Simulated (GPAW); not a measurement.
**TiSn in GPAW: the effect of target pressure**

Crystal: TiSn.

```xyz
2
Lattice="0.0000 2.8005 2.8005 2.8005 0.0000 2.8005 2.8005 2.8005 0.0000" Properties=species:S:1:pos:R:3 pbc="T T T"
Ti    0.0000    0.0000    0.0000
Sn    2.8005    2.8005    2.8005
```

The cell was built by a generator and needn't be a form met in nature.

Alike in all runs:

```yaml
Program: GPAW 26.7.0
Task: relaxation of cell and atoms
Functional: PBEsol
Potentials_or_basis: PAW data sets generated in the run's folder for this functional
Cutoff: 600 eV
Basis: pw
k_mesh: 8 × 8 × 8
Occupations: fermi-dirac, width 0.05 eV
Spin: no spin polarisation
```

Each run relaxes the cell or the atoms first.

```csv
target pressure,target pressure,relaxed volume (Å³/atom)
0 GPa,-,?
2 GPa,2 GPa,20.54
5 GPa,5 GPa,19.98
10 GPa,10 GPa,19.21
20 GPa,20 GPa,17.97
30 GPa,30 GPa,17.04
```

What does the run with target pressure 0 GPa give?

Relaxed volume 20.96 Å³/atom.

Worked out: In Murnaghan's law V^(-B') rises as a straight line in P. The other rows fit best with B' = 3.5, V0 = 20.94 Å³/atom and B0 = 99 GPa, which gives 20.94 Å³/atom at 0 GPa, against the run's 20.96.

Caveats: the real-space grid changes only in steps as the cell moves; the volume moved by over 15 % at a fixed basis, so the end points are rough (some runs).

Timing: 6 timed runs behind this (PBEsol cell relaxation; inputs of 2 atoms) took 90 s to 1.8 min of wall time each (median 96 s), on one thread of Arm Neoverse V1. The hosts were shared with other jobs, which can slow a run.
